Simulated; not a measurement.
# Mg3CdF8: the cell at several levels of theory

Cell and atoms of Mg3CdF8 (fluorite host) are relaxed in turn with PBE, r2SCAN and PBEsol. This is a trial cell built on a prototype, not taken from a measured structure, and it needn't be the compound's ground state.

Program: an electronic-structure code. PAW datasets, plane waves, zero pressure. Computed, not measured; no magnetism was allowed, and the structure may never have been made.

**1. Starting point**

This is the cell as the run starts from it, not yet at rest; its lengths are not the crystal's.

Space group Cmmm (No. 65), orthorhombic; a = 7.072 Å, b = 10.002 Å, c = 3.536 Å in the conventional setting, 10.42 Å³ an atom. Around Mg lie 8 F at 2.17 Å; around F lie 2 Mg at 2.17 Å and 2 Cd at 2.17 Å; around F lie 4 Mg at 2.17 Å; around F lie 3 Mg at 2.17 Å and 1 Cd at 2.17 Å.

Coordinates:

```cif
data_structure
_symmetry_space_group_name_H-M 'Cmmm'
_symmetry_Int_Tables_number 65
_cell_length_a 7.0722
_cell_length_b 10.0016
_cell_length_c 3.5361
_cell_angle_alpha 90.000
_cell_angle_beta 90.000
_cell_angle_gamma 90.000
_cell_volume 250.12
loop_
_atom_site_label
_atom_site_type_symbol
_atom_site_symmetry_multiplicity
_atom_site_Wyckoff_symbol
_atom_site_fract_x
_atom_site_fract_y
_atom_site_fract_z
_atom_site_occupancy
Mg1 Mg 2 a 0.00000 0.00000 0.00000 1
F1 F 4 j 0.50000 0.12500 0.50000 1
F2 F 4 j 0.50000 0.37500 0.50000 1
Mg2 Mg 4 f 0.25000 0.75000 0.50000 1
F3 F 8 p 0.75000 0.87500 0.00000 1
Cd1 Cd 2 b 0.50000 0.00000 0.00000 1
```

**2. Relaxing with PBE**

Input file input.yaml:

```yaml
crystal:
  lattice:
    - [3.53610139, -5.00080254, 0.0]
    - [3.53610139, 5.00080254, 0.0]
    - [0.0, 0.0, 3.53610139]
  atoms:
    - { symbol: Mg, position: [0.0, 0.0, 0.0] }
    - { symbol: F, position: [0.375, 0.625, 0.5] }
    - { symbol: F, position: [0.125, 0.875, 0.5] }
    - { symbol: Mg, position: [0.5, 0.0, 0.5] }
    - { symbol: F, position: [0.875, 0.625, 0.0] }
    - { symbol: F, position: [0.625, 0.875, 0.0] }
    - { symbol: Mg, position: [0.0, 0.5, 0.5] }
    - { symbol: F, position: [0.375, 0.125, 0.0] }
    - { symbol: F, position: [0.125, 0.375, 0.0] }
    - { symbol: Cd, position: [0.5, 0.5, 0.0] }
    - { symbol: F, position: [0.875, 0.125, 0.5] }
    - { symbol: F, position: [0.625, 0.375, 0.5] }
kpoints:
  mp_grid: { grid: [4, 4, 6] }
hamiltonian:
  xc: pbe
scf:
  occupations: { method: fermi_dirac, width: 0.02 }
relax:
  f_tol: 0.005
  cell: {}
```

The program printed:

```text
Engine: dft, x86_64-unknown-linux-gnu
Pseudopotentials: kind: paw
Pseudopotential: Mg, paw, valence charge 10, recommended cutoff 420 eV (normal), Mg.paw
Pseudopotential: F, paw, valence charge 7, recommended cutoff 420 eV (normal), F.paw
Pseudopotential: Cd, paw, valence charge 20, recommended cutoff 420 eV (normal), Cd.paw
Functional definition: PBE
  parameter kappa = 0.804
  parameter beta = 0.06672455060314922
  exchange = pbe_x(kappa = kappa, mu = beta*pi^2/3)
  correlation = pbe_c(beta = beta)
Crystal: 12 atoms, lattice volume = 125.060 Å³
Basis set: ecut = 420 eV, 2449 PW (Γ), exchange–correlation on 90×90×48 points (8 copies of the dense FFT grid, shifted against one another)
Bands: 65, of which v1, the nominal top of the filled ones, is band 53 counted from 1 (52 counted from 0)
Symmetry: 8 space group operations
Space group: Cmmm (ITA 65), of the structure as read, at distance tolerance 5.0e-5 Å
k-points: 28 of 96
Non-local potential: Mg, projectors of the file, l = 0: 3, l = 1: 2, l = 2: 1
Non-local potential: F, projectors of the file, l = 0: 2, l = 1: 2, l = 2: 1
Non-local potential: Cd, projectors of the file, l = 0: 3, l = 1: 2, l = 2: 2, l = 3: 1
PAW form: soft (Blöchl's): semilocal exchange-correlation on the pseudo side does not see the compensation charge
PAW one-centre angular grid: Mg, 110 points (default); XC on 64 Gauss nodes
PAW one-centre angular grid: F, 110 points (default); XC on 64 Gauss nodes
PAW one-centre angular grid: Cd, 590 points (default); XC on 64 Gauss nodes
Initial density: superposition of atomic densities (neutral atoms: chi_scale 0, normalization atom), corrected by the library's trained network
Initial wavefunctions: pseudopotential atomic-orbital guess
Functional: x = pbe(κ = 0.804, μ = 0.2195149727645171), c = pbe(β = 0.06672455060314922)
SCF iter   1: F=—  HF=-20506.212075 eV  |F-HF|=—  |Δ(HF+E_count)|=         —  Δρ=1.23e-3  dr2=1.14e-3  ethr=1.77e-3  ⟨swp⟩=6.8  Hψ=7075  notcnv=0  defer=6
preconditioner: auto → Resta (q_TF=auto, 2.654 Å⁻¹)  ε∞=3.4  [insulator: Δε(μ)=5.133 eV  Ē_g=18.543 eV  σ=0.020 eV  W_gap=1.00  n_scr=36 (ndim 8)  ℏωp=28.6 eV  f_vac=0.094  D(μ)=0.00/eV (n_scr^D=0)  ε∞_Penn≈3.4]
SCF iter   2: F=—  HF=-20506.210771 eV  |F-HF|=—  |Δ(HF+E_count)|=   1.30e-3  Δρ=6.28e-4  dr2=3.36e-4  ethr=1.07e-6  ⟨swp⟩=3.0  Hψ=4524  notcnv=0  defer=194
SCF iter   3: F=—  HF=-20506.211702 eV  |F-HF|=—  |Δ(HF+E_count)|=   9.30e-4  Δρ=2.95e-4  dr2=5.47e-5  ethr=3.17e-7  ⟨swp⟩=2.0  Hψ=2685  notcnv=0  defer=194
SCF iter   4: F=—  HF=-20506.212818 eV  |F-HF|=—  |Δ(HF+E_count)|=   1.12e-3  Δρ=5.82e-5  dr2=3.09e-6  ethr=5.16e-8  ⟨swp⟩=2.0  Hψ=3080  notcnv=0  defer=194
SCF iter   5: F=—  HF=-20506.212823 eV  |F-HF|=—  |Δ(HF+E_count)|=   4.50e-6  Δρ=2.19e-5  dr2=5.98e-7  ethr=2.92e-9  ⟨swp⟩=2.0  Hψ=3062  notcnv=0  defer=194
SCF iter   6: F=—  HF=-20506.212824 eV  |F-HF|=—  |Δ(HF+E_count)|=   8.96e-7  Δρ=1.51e-5  dr2=1.98e-7  ethr=5.64e-10  ⟨swp⟩=2.0  Hψ=2660  notcnv=0  defer=194
SCF iter   7: F=-20506.212824 eV  HF=-20506.212824 eV  |F-HF|=1.86e-8  |Δ(HF+E_count)|=   7.20e-8  Δρ=4.85e-6  dr2=2.14e-8  ethr=9.43e-11  ⟨swp⟩=4.0  Hψ=5907  notcnv=0
SCF 1 converged in 7 iterations: F = -20506.212824 eV  dr2 = 2.14e-8
relax step   1: F+E_penalty+E_count = -20506.21282372 eV  Δ(F+E_penalty+E_count) = +0.000e0 eV  max|allowed force component| = 1.892e0 eV/Å  Δτ_max = 0.0000 Å  P = +12.373 GPa  Ω = 125.060 Å³  (7 SCF iters, dr2 threshold 1.00e-7 eV, accepted)
Crystal: 12 atoms, lattice volume = 131.428 Å³
Basis set: ecut = 420 eV, 2537 PW (Γ), exchange–correlation on 90×90×48 points (8 copies of the dense FFT grid, shifted against one another)
Initial density: handed on by an earlier stage of this run
Initial wavefunctions: those handed on with the density
iter 1 solved again at ethr=1.05e-4 eV; its pass at ethr=3.10e-3 eV (dr2=1.11e-1 eV) is discarded
SCF iter   1: F=—  HF=-20507.022162 eV  |F-HF|=—  |Δ(HF+E_count)|=         —  Δρ=1.10e-2  dr2=1.10e-1  ethr=1.05e-4  ⟨swp⟩=3.6  Hψ=8113  notcnv=0
preconditioner: auto → Resta (q_TF=auto, 2.632 Å⁻¹)  ε∞=3.4  [insulator: Δε(μ)=4.940 eV  Ē_g=18.044 eV  σ=0.020 eV  W_gap=1.00  n_scr=36 (ndim 8)  ℏωp=27.9 eV  f_vac=0.107  D(μ)=0.00/eV (n_scr^D=0)  ε∞_Penn≈3.4]
SCF iter   2: F=—  HF=-20506.989756 eV  |F-HF|=—  |Δ(HF+E_count)|=   3.24e-2  Δρ=4.94e-3  dr2=2.06e-2  ethr=1.04e-4  ⟨swp⟩=3.2  Hψ=3127  notcnv=0
SCF iter   3: F=—  HF=-20506.983804 eV  |F-HF|=—  |Δ(HF+E_count)|=   5.95e-3  Δρ=1.78e-3  dr2=3.45e-3  ethr=1.95e-5  ⟨swp⟩=2.1  Hψ=3005  notcnv=0  defer=224
SCF iter   4: F=—  HF=-20506.983813 eV  |F-HF|=—  |Δ(HF+E_count)|=   8.74e-6  Δρ=6.77e-4  dr2=4.45e-4  ethr=3.25e-6  ⟨swp⟩=2.0  Hψ=2732  notcnv=0  defer=224
SCF iter   5: F=—  HF=-20506.984595 eV  |F-HF|=—  |Δ(HF+E_count)|=   7.82e-4  Δρ=2.12e-4  dr2=5.12e-5  ethr=4.20e-7  ⟨swp⟩=2.0  Hψ=2671  notcnv=0  defer=224
SCF iter   6: F=—  HF=-20506.984649 eV  |F-HF|=—  |Δ(HF+E_count)|=   5.38e-5  Δρ=6.56e-5  dr2=4.58e-6  ethr=4.83e-8  ⟨swp⟩=2.0  Hψ=2659  notcnv=0  defer=224
SCF iter   7: F=—  HF=-20506.984657 eV  |F-HF|=—  |Δ(HF+E_count)|=   8.41e-6  Δρ=5.24e-5  dr2=2.11e-6  ethr=1.13e-9  ⟨swp⟩=4.0  Hψ=5935  notcnv=0
SCF iter   8: F=-20506.984658 eV  HF=-20506.984657 eV  |F-HF|=1.62e-7  |Δ(HF+E_count)|=   2.32e-7  Δρ=8.99e-6  dr2=7.07e-8  ethr=1.13e-9  ⟨swp⟩=4.0  Hψ=5807  notcnv=0
SCF 2 converged in 8 iterations: F = -20506.984658 eV  dr2 = 7.07e-8
relax step   2: F+E_penalty+E_count = -20506.98465755 eV  Δ(F+E_penalty+E_count) = -7.718e-1 eV  max|allowed force component| = 3.756e-1 eV/Å  Δτ_max = 0.0975 Å  P = +2.833 GPa  Ω = 131.428 Å³  energy of the carried Pulay correction = -2.972e-2 eV  (8 SCF iters, dr2 threshold 1.20e-6 eV, accepted)
Crystal: 12 atoms, lattice volume = 133.523 Å³
Basis set: ecut = 420 eV, 2569 PW (Γ), exchange–correlation on 90×90×48 points (8 copies of the dense FFT grid, shifted against one another)
iter 1 solved again at ethr=9.02e-6 eV; its pass at ethr=3.10e-3 eV (dr2=9.57e-3 eV) is discarded
SCF iter   1: F=—  HF=-20507.032175 eV  |F-HF|=—  |Δ(HF+E_count)|=         —  Δρ=3.26e-3  dr2=9.46e-3  ethr=9.02e-6  ⟨swp⟩=3.2  Hψ=7972  notcnv=0
preconditioner: auto → Resta (q_TF=auto, 2.625 Å⁻¹)  ε∞=3.4  [insulator: Δε(μ)=4.751 eV  Ē_g=17.903 eV  σ=0.020 eV  W_gap=1.00  n_scr=36 (ndim 8)  ℏωp=27.6 eV  f_vac=0.103  D(μ)=0.00/eV (n_scr^D=0)  ε∞_Penn≈3.4]
SCF iter   2: F=—  HF=-20507.029993 eV  |F-HF|=—  |Δ(HF+E_count)|=   2.18e-3  Δρ=1.54e-3  dr2=2.03e-3  ethr=8.93e-6  ⟨swp⟩=2.0  Hψ=2969  notcnv=0
SCF iter   3: F=—  HF=-20507.028954 eV  |F-HF|=—  |Δ(HF+E_count)|=   1.04e-3  Δρ=4.79e-4  dr2=2.96e-4  ethr=1.92e-6  ⟨swp⟩=2.1  Hψ=2828  notcnv=0
SCF iter   4: F=—  HF=-20507.030180 eV  |F-HF|=—  |Δ(HF+E_count)|=   1.23e-3  Δρ=2.10e-4  dr2=4.15e-5  ethr=2.79e-7  ⟨swp⟩=2.0  Hψ=2799  notcnv=0
SCF iter   5: F=—  HF=-20507.030182 eV  |F-HF|=—  |Δ(HF+E_count)|=   2.87e-6  Δρ=6.52e-5  dr2=4.92e-6  ethr=3.92e-8  ⟨swp⟩=2.0  Hψ=2733  notcnv=0
SCF iter   6: F=-20507.030188 eV  HF=-20507.030187 eV  |F-HF|=7.91e-7  |Δ(HF+E_count)|=   4.56e-6  Δρ=1.82e-5  dr2=3.63e-7  ethr=1.13e-9  ⟨swp⟩=4.0  Hψ=5932  notcnv=0
SCF 3 converged in 6 iterations: F = -20507.030188 eV  dr2 = 3.63e-7
relax step   3: F+E_penalty+E_count = -20507.03018779 eV  Δ(F+E_penalty+E_count) = -4.553e-2 eV  max|allowed force component| = 1.389e-1 eV/Å  Δτ_max = 0.0286 Å  P = +0.527 GPa  Ω = 133.523 Å³  energy of the carried Pulay correction = -3.918e-2 eV  (6 SCF iters, dr2 threshold 1.20e-6 eV, accepted)
[... 10 lines left out ...]
relax step   4: F+E_penalty+E_count = -20507.03418256 eV  Δ(F+E_penalty+E_count) = -3.995e-3 eV  max|allowed force component| = 2.619e-2 eV/Å  Δτ_max = 0.0179 Å  P = -0.042 GPa  Ω = 134.059 Å³  energy of the carried Pulay correction = -4.157e-2 eV  (5 SCF iters, dr2 threshold 1.20e-6 eV, accepted)
[... 9 lines left out ...]
relax step   5: F+E_penalty+E_count = -20507.03483315 eV  Δ(F+E_penalty+E_count) = -6.506e-4 eV  max|allowed force component| = 1.712e-3 eV/Å  Δτ_max = 0.0053 Å  P = +0.003 GPa  Ω = 134.012 Å³  energy of the carried Pulay correction = -4.136e-2 eV  (5 SCF iters, dr2 threshold 4.29e-8 eV, accepted)
[... 13 lines left out ...]
relax step   6: F+E_penalty+E_count = -20507.10162356 eV  Δ(F+E_penalty+E_count) = -6.679e-2 eV  max|allowed force component| = 1.778e-3 eV/Å  Δτ_max = 0.0000 Å  P = +0.963 GPa  Ω = 134.012 Å³  stress off target by 1.06e0 GPa  SCF on the basis re-selected at this cell (its energy is not comparable with the rows above)  (8 SCF iters)
[... 11 lines left out ...]
relax step   7: F+E_penalty+E_count = -20507.10004662 eV  Δ(F+E_penalty+E_count) = +1.577e-3 eV  max|allowed force component| = 4.897e-3 eV/Å  Δτ_max = 0.0014 Å  P = +0.086 GPa  Ω = 135.126 Å³  energy of the carried Pulay correction = -5.210e-3 eV  (5 SCF iters, dr2 threshold 1.20e-6 eV, accepted)
[... 9 lines left out ...]
relax step   8: F+E_penalty+E_count = -20507.09957496 eV  Δ(F+E_penalty+E_count) = +4.717e-4 eV  max|allowed force component| = 6.863e-4 eV/Å  Δτ_max = 0.0003 Å  P = +0.003 GPa  Ω = 135.230 Å³  energy of the carried Pulay correction = -5.716e-3 eV  (5 SCF iters, dr2 threshold 2.33e-8 eV, accepted)
iter 1 solved again at ethr=9.13e-8 eV; its pass at ethr=3.10e-3 eV (dr2=9.67e-5 eV) is discarded
SCF iter   1: F=—  HF=-20507.106231 eV  |F-HF|=—  |Δ(HF+E_count)|=         —  Δρ=1.32e-4  dr2=3.56e-6  ethr=9.13e-8  ⟨swp⟩=4.1  Hψ=14412  notcnv=0
preconditioner: auto → Resta (q_TF=auto, 2.620 Å⁻¹)  ε∞=3.4  [insulator: Δε(μ)=4.618 eV  Ē_g=17.776 eV  σ=0.020 eV  W_gap=1.00  n_scr=36 (ndim 8)  ℏωp=27.5 eV  f_vac=0.102  D(μ)=0.00/eV (n_scr^D=0)  ε∞_Penn≈3.4]
SCF iter   2: F=—  HF=-20507.105721 eV  |F-HF|=—  |Δ(HF+E_count)|=   5.10e-4  Δρ=5.67e-5  dr2=1.08e-6  ethr=3.35e-9  ⟨swp⟩=2.0  Hψ=3277  notcnv=0
SCF iter   3: F=—  HF=-20507.105732 eV  |F-HF|=—  |Δ(HF+E_count)|=   1.11e-5  Δρ=2.89e-5  dr2=1.64e-7  ethr=1.02e-9  ⟨swp⟩=2.4  Hψ=2536  notcnv=0
SCF iter   4: F=—  HF=-20507.105735 eV  |F-HF|=—  |Δ(HF+E_count)|=   2.93e-6  Δρ=1.27e-5  dr2=3.57e-8  ethr=1.55e-10  ⟨swp⟩=2.3  Hψ=2658  notcnv=0
SCF iter   5: F=—  HF=-20507.105736 eV  |F-HF|=—  |Δ(HF+E_count)|=   6.52e-7  Δρ=2.88e-6  dr2=1.74e-9  ethr=3.37e-11  ⟨swp⟩=2.0  Hψ=2539  notcnv=0
SCF iter   6: F=—  HF=-20507.105736 eV  |F-HF|=—  |Δ(HF+E_count)|=   2.64e-8  Δρ=7.55e-7  dr2=2.85e-10  ethr=1.64e-12  ⟨swp⟩=2.3  Hψ=3112  notcnv=0
SCF iter   7: F=-20507.105736 eV  HF=-20507.105736 eV  |F-HF|=5.82e-11  |Δ(HF+E_count)|=  8.62e-10  Δρ=1.54e-7  dr2=3.02e-11  ethr=1.00e-12  ⟨swp⟩=5.1  Hψ=6450  notcnv=0
SCF 9 converged in 7 iterations: F = -20507.105736 eV  dr2 = 3.02e-11
relax step   9: F+E_penalty+E_count = -20507.10573577 eV  Δ(F+E_penalty+E_count) = -6.161e-3 eV  max|allowed force component| = 7.420e-4 eV/Å  Δτ_max = 0.0000 Å  P = +0.035 GPa  Ω = 135.230 Å³  stress off target by 4.22e-2 GPa  SCF on the basis re-selected at this cell (its energy is not comparable with the rows above)  (7 SCF iters)
basis re-selected at this cell: Δ(F+E_penalty+E_count) = -6.161e-3 eV, ΔP = +0.032 GPa vs the last step (what re-selecting the basis moved, of the pressure what is left beyond the Pulay correction that the steps carried, after the strain that the cell walked since its last selection, with what the two solves' SCF thresholds leave and, on support functions, any second-order correction that the steps lacked; it is no measure of the basis error at this ecutwfc). This SCF's stress stands 4.22e-2 GPa from its target on what of the cell is left free (relax.cell.stress_tol is 5.00e-2 GPa) and its largest allowed force component is 7.42e-4 eV/Å (relax.f_tol is 5.00e-3 eV/Å): within both
SCF converged after 7 iterations
Free energy (F): -20507.105736 eV
Harris-Foulkes:  -20507.105736 eV  (|F-HF|=5.82e-11)
Internal energy: -20507.105736 eV  (E = F + TS)
E sigma→0 (E₀):  -20507.105736 eV
Fermi energy:    6.716082 eV
--- Per-component energies (eV) ---
  E_band       = -1683.892887
  E_kinetic    = 2396.465082
  E_local      = -11964.937650  (includes V_loc(G=0)·N_el)
  E_nonlocal   = 909.135555
  E_hartree    = 4648.083919
  E_xc         = -905.687681
  E_vxc        = -1156.711563  (∫ρ·V_xc dr)
  E_paw        = -6571.399315  (= ΣΔE_a)
  E_vpaw       = -1164.028969  (= ΣTr[D̂ρ^β])
  E_aug_tail   = 0.016463  (compensation charges beyond the density's cutoff)
  E_ewald      = -9018.782109
  E_smearing   = -0.000000  (= −TS)
  E_closure    = 0.000000  (closes the sum)
  Σ components = -20507.105736   (vs F -20507.105736, Δ=0.00e0)
--- Forces (eV/Å), atoms counted from 1 ---
  atom   1  Mg     0.00000000    -0.00000000     0.00000000
  atom   2  F      0.00000000     0.00003913    -0.00000000
  atom   3  F      0.00000000    -0.00006001    -0.00000000
  atom   4  Mg    -0.00000000     0.00000000     0.00000000
  atom   5  F      0.00005300     0.00074203    -0.00000000
  atom   6  F      0.00005300    -0.00074203     0.00000000
  atom   7  Mg    -0.00000000    -0.00000000     0.00000000
  atom   8  F     -0.00005300     0.00074203    -0.00000000
  atom   9  F     -0.00005300    -0.00074203     0.00000000
  atom  10  Cd     0.00000000     0.00000000     0.00000000
  atom  11  F      0.00000000     0.00006001     0.00000000
  atom  12  F      0.00000000    -0.00003913     0.00000000
  max |Σ_I F_I| component: 3.25e-19 eV/Å
--- Stress (GPa, compression-positive) ---
        0.026536       0.000000       0.000000
        0.000000       0.034955      -0.000000
        0.000000      -0.000000       0.042245
  P = ⅓ Tr σ = 0.0346 GPa (0.346 kbar)
--- Band table (eV; the first three rows and the last of 28) ---
  k-point 0: bands = ["-94.2097", "-67.8099", "-67.8097", "-67.5084", "-55.3472", "-55.3117", "-55.3042", "-34.5780", "-34.5751", "-34.5608", "-34.5605", "-34.5601", "-34.5546", "-34.2793", "-34.2586", "-34.2532", "-16.7670", "-16.3429", "-16.0480", "-15.9812", "-15.8319", "-15.8273", "-15.3450", "-14.9571", "-1.0621", "-0.9990", "-0.7645", "-0.6288", "-0.3016", "0.4702", "1.1441", "1.2197", "1.5407", "1.7020", "1.9320", "2.1673", "2.1977", "2.2776", "2.4121", "2.4556", "2.5156", "2.5568", "2.6339", "2.7233", "2.8277", "3.3672", "3.4162", "3.6547", "3.6922", "3.7673", "4.1342", "4.2333", "4.3420", "9.0019", "13.2256", "14.1212", "14.6721", "15.0285", "15.6806", "15.9172", "16.4825", "18.0334", "18.4746", "18.5555", "19.9690"]
  k-point 1: bands = ["-94.2097", "-67.8098", "-67.8096", "-67.5083", "-55.3479", "-55.3116", "-55.3042", "-34.5777", "-34.5748", "-34.5625", "-34.5622", "-34.5599", "-34.5544", "-34.2792", "-34.2583", "-34.2548", "-16.6982", "-16.3279", "-16.0498", "-15.9666", "-15.8268", "-15.7978", "-15.3817", "-15.0099", "-0.9646", "-0.8656", "-0.7328", "-0.6453", "-0.4304", "0.4299", "1.2248", "1.2862", "1.3194", "1.3703", "1.6511", "1.8057", "2.0639", "2.1134", "2.2844", "2.3943", "2.5351", "2.7238", "2.7908", "3.1021", "3.1700", "3.3086", "3.5707", "3.6839", "3.7004", "3.7435", "3.9333", "4.1698", "4.3338", "9.5582", "13.4340", "14.3907", "15.0486", "15.2468", "15.6717", "16.3002", "16.4252", "17.3983", "18.6997", "18.7547", "19.2127"]
  k-point 2: bands = ["-94.2097", "-67.8097", "-67.8096", "-67.5082", "-55.3493", "-55.3116", "-55.3040", "-34.5772", "-34.5743", "-34.5657", "-34.5654", "-34.5596", "-34.5542", "-34.2791", "-34.2581", "-34.2577", "-16.5265", "-16.2997", "-16.0832", "-15.9370", "-15.8164", "-15.7168", "-15.4594", "-15.1355", "-0.8143", "-0.7046", "-0.6653", "-0.6594", "-0.4898", "0.4791", "0.6940", "1.0041", "1.0551", "1.3986", "1.4087", "1.7772", "1.8956", "2.1912", "2.2007", "2.5405", "2.5506", "2.6584", "2.7334", "2.7395", "2.8855", "3.1653", "3.6009", "3.7709", "4.0358", "4.0596", "4.1092", "4.1696", "4.3085", "10.7820", "13.6857", "15.0963", "15.1801", "15.8143", "15.8392", "16.3377", "16.8132", "17.3185", "18.1260", "18.1371", "18.8092"]
  k-point 27: bands = ["-94.2097", "-67.8097", "-67.8095", "-67.5082", "-55.3499", "-55.3115", "-55.3039", "-34.5770", "-34.5740", "-34.5674", "-34.5670", "-34.5595", "-34.5541", "-34.2790", "-34.2597", "-34.2573", "-16.3513", "-16.3275", "-16.0691", "-15.9322", "-15.8839", "-15.6525", "-15.4972", "-15.2243", "-0.9048", "-0.7690", "-0.6284", "-0.5022", "-0.4736", "0.4542", "0.7535", "1.1341", "1.1513", "1.1788", "1.2364", "1.8287", "1.8409", "2.0383", "2.1914", "2.4092", "2.4240", "2.5599", "2.6208", "2.7577", "2.7637", "3.1458", "3.2776", "4.0348", "4.0771", "4.2349", "4.2652", "4.3117", "4.3410", "11.8365", "13.6501", "15.0140", "15.0365", "15.3889", "15.6731", "15.6733", "16.0325", "16.4300", "16.6676", "19.6001", "19.9332"]
--- Relaxed structure (7 steps of the walk, 7 accepted, 2 SCFs on fresh bases) ---
  F+E_penalty+E_count = -20507.10573577 eV   max|allowed force component| = 7.420e-4 eV/Å   (the final SCF, on the basis selected at the relaxed cell)
  cell:  # Å, volume = 135.2301 Å³
    - [3.617649182298974, -5.159193295674145, -1.300577207669307e-33]
    - [3.617649182298974, 5.159193295674145, 2.281296849412852e-34]
    - [-5.362237613640109e-34, 5.404795055018205e-34, 3.6227220523599764]
  atoms:
    - { symbol: Mg, position: [-6.008196174463233e-20, -1.0344308883626592e-19, -6.954761532538915e-69] }
    - { symbol: F, position: [0.3601751477881069, 0.639824852211893, 0.49999999999999994] }
    - { symbol: F, position: [0.12050460666486856, 0.8794953933351313, 0.49999999999999994] }
    - { symbol: Mg, position: [0.4999999999999999, 2.7755575615628914e-17, 0.49999999999999994] }
    - { symbol: F, position: [0.8914790587925033, 0.632949924525461, 0.0] }
    - { symbol: F, position: [0.632949924525461, 0.8914790587925033, 2.1382117680737565e-50] }
    - { symbol: Mg, position: [2.7755575615628914e-17, 0.4999999999999999, 0.49999999999999994] }
    - { symbol: F, position: [0.3670500754745393, 0.10852094120749664, 2.1382117680737565e-50] }
    - { symbol: F, position: [0.10852094120749664, 0.3670500754745393, 0.0] }
    - { symbol: Cd, position: [0.49999999999999994, 0.49999999999999994, 2.1382117680737565e-50] }
    - { symbol: F, position: [0.8794953933351313, 0.12050460666486856, 0.49999999999999994] }
    - { symbol: F, position: [0.639824852211893, 0.3601751477881069, 0.49999999999999994] }
```

It took 23 s on 1 × NVIDIA H100 80GB HBM3 with 2 threads of AMD EPYC 7R13 (Zen 3), shared host; peak host memory 1.2 GiB.

Ionic steps:

```tsv
step	energy change (meV/atom)	largest force (eV/Å)	pressure (GPa)	volume (Å³/atom)
1	0.0	1.8924	12.37	10.422
2	-64.3	0.3756	2.83	10.952
3	-68.1	0.1389	0.53	11.127
4	-68.4	0.0262	-0.04	11.172
5	-68.5	0.0017	0.00	11.168
6	-74.1	0.0018	0.96	11.168
7	-73.9	0.0049	0.09	11.260
8	-73.9	0.0007	0.00	11.269
9	-74.4	0.0007	0.03	11.269
```

Steps 6, 9 solve the same cell on a plane-wave basis chosen anew, so the energy can jump there without a move.

The table lists every geometry solved, with passes on a fresh basis, whose energies don't compare exactly with the rows above.

|  | before | after | change |
| --- | --- | --- | --- |
| a (Å) | 7.072 | 7.235 | +2.31 % |
| b (Å) | 10.002 | 10.318 | +3.17 % |
| c (Å) | 3.536 | 3.623 | +2.45 % |
| volume (Å³/atom) | 10.422 | 11.269 | +8.13 % |
| shortest distance (Å) | 2.165 | 2.136 | -1.34 % |
| space group | Cmmm | Cmmm | same |

(Part 1 of 3 ends here.)
